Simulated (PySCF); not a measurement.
# doublet [TiO2]+ at 6 levels

We compute a comparison of 6 runs (UHF/STO-3G, U-wB97X/aug-cc-pVDZ, UBHLYP/aug-cc-pVDZ, UBLYP/aug-cc-pVDZ, UM06-2X/aug-cc-pVDZ, UPBE0/aug-cc-pVDZ) of doublet [TiO2]+. The job is set up through a Python script.

The results are computed with PySCF 2.14.0.

3 further runs of the same task are left out: 3 set aside as unsound or not needed.

### 1 The molecule

[TiO2]+ has 3 atoms, charge +1, and is taken as a doublet. SMILES of the parent species: `[O]=[Ti]=[O]`. The shape is that of a PBE0-D4/def2-TZVP optimisation. That shape belongs to the parent species and isn't relaxed for this state.

Bond lengths: O1–Ti2 1.628 Å, Ti2–O3 1.628 Å. Angles: O1–Ti2–O3 111.8°.

### 2 The energy at UHF/STO-3G (run 1)

Contents of calc.py:

```python
from pyscf import gto, scf

mol = gto.Mole()
mol.atom = [
    ('O', (0.921000, 0.928800, 0.444600)),
    ('Ti', (0.135000, -0.492000, 0.331600)),
    ('O', (-1.056100, -0.436800, -0.776200)),
]
mol.max_memory = 1860
mol.verbose = 4
mol.charge = 1
mol.basis = 'sto-3g'
mol.spin = 1
mol.build()

mf = scf.UHF(mol)
mf.conv_tol = 1e-10
mf.kernel()
if not mf.converged:
    mf = mf.newton().run(mf.mo_coeff, mf.mo_occ)

e_final = mf.e_tot
print(f'total energy: {e_final:.8f} hartree')
```

Command:

```console
OMP_NUM_THREADS=1 python calc.py
```

Output:

```text
PySCF version 2.14.0

[... 115 lines left out ...]
converged SCF energy = -987.296690365221  <S^2> = 1.0284945  2S+1 = 2.2614106
total energy: -987.29669037 hartree
```

Wall time 0.62 s (1 thread of Arm Neoverse V2, shared host); peak memory 0.1 GiB.

### 3 The energy at U-wB97X/aug-cc-pVDZ (run 2)

Contents of input.py:

```python
from pyscf import gto, dft

molecule = gto.Mole()
molecule.atom = [
    ('O', (0.921000, 0.928800, 0.444600)),
    ('Ti', (0.135000, -0.492000, 0.331600)),
    ('O', (-1.056100, -0.436800, -0.776200)),
]
molecule.charge = 1
molecule.spin = 1
molecule.verbose = 3
molecule.basis = 'aug-cc-pvdz'
molecule.max_memory = 1860
molecule.build()

ks = dft.UKS(molecule, xc='wb97x')
ks.conv_tol = 1e-10
ks.grids.level = 5
ks.kernel()
if not ks.converged:
    ks = ks.newton().run(ks.mo_coeff, ks.mo_occ)

etot = ks.e_tot
print(f'total energy: {etot:.8f} hartree')
```

Command:

```console
OMP_NUM_THREADS=1 python input.py
```

Output:

```text
WARN: HOMO -0.477183231832923 >= LUMO -0.477183231832925

converged SCF energy = -999.577231779073  <S^2> = 0.83659619  2S+1 = 2.0847985
total energy: -999.57723178 hartree
```

Run time: 73 s. Hardware: 1 thread of Arm Neoverse V2, shared host; peak memory 0.54 GiB.

Runs 3 to 5 aren't shown in full; the table further down has their settings and results.

### 4 A single-point energy at UPBE0/aug-cc-pVDZ (run 6)

Contents of input.py:

```python
from pyscf import gto, dft

mol = gto.M(
    atom=[
    ('O', (0.921000, 0.928800, 0.444600)),
    ('Ti', (0.135000, -0.492000, 0.331600)),
    ('O', (-1.056100, -0.436800, -0.776200)),
],
    max_memory=1860,
    spin=1,
    basis='aug-cc-pvdz',
    charge=1,
    verbose=3,
)

ks = dft.UKS(mol)
ks.xc = 'pbe0'
ks.conv_tol = 1e-10
ks.grids.level = 5
ks.kernel()
if not ks.converged:
    ks = ks.newton().run(ks.mo_coeff, ks.mo_occ)

e_final = ks.e_tot
print('E(%s) = %.9f' % ('PBE0', e_final))
```

Command:

```console
OMP_NUM_THREADS=1 python input.py
```

Output:

```text
WARN: HOMO -0.453820688375689 >= LUMO -0.453820688375687

converged SCF energy = -999.274087294547  <S^2> = 0.82187858  2S+1 = 2.0706314
E(PBE0) = -999.274087295
```

Run time: 30 s. Hardware: 1 thread of Arm Neoverse V2, shared host; peak memory 0.54 GiB.

### 5 The series

```csv
run,level,integration grid,energy (Eh),HOMO energy (eV),LUMO energy (eV),⟨S²⟩,wall time
1,UHF/STO-3G,–,-987.296690,-14.79,-4.53,1.028,0.62 s
2,U-wB97X/aug-cc-pVDZ,5,-999.577232,-18.72,-9.99,0.837,73 s
3,UBHLYP/aug-cc-pVDZ,5,-999.501013,-17.30,-10.36,0.923,36 s
4,UBLYP/aug-cc-pVDZ,5,-999.690596,-14.87,-13.52,0.769,28 s
5,UM06-2X/aug-cc-pVDZ,5,-999.502090,-17.62,-11.16,0.857,73 s
6,UPBE0/aug-cc-pVDZ,5,-999.274087,-16.39,-12.15,0.822,30 s
```

### 6 Results

```
                                 quantity          value
                      run 6: total energy  -999.27409 Eh
run 6: HOMO energy (highest over α and β)      -16.39 eV
 run 6: LUMO energy (lowest over α and β)      -12.15 eV
                              run 6: ⟨S²⟩          0.822
```

In words: Totals of different functionals can't be ranked against each other. In run 1 the basis is minimal, so the values are rough. Spin contamination of the reference: run 1 ⟨S²⟩ = 1.03, run 3 ⟨S²⟩ = 0.92, run 5 ⟨S²⟩ = 0.86. All runs together took 4 min, the longest 73 s.
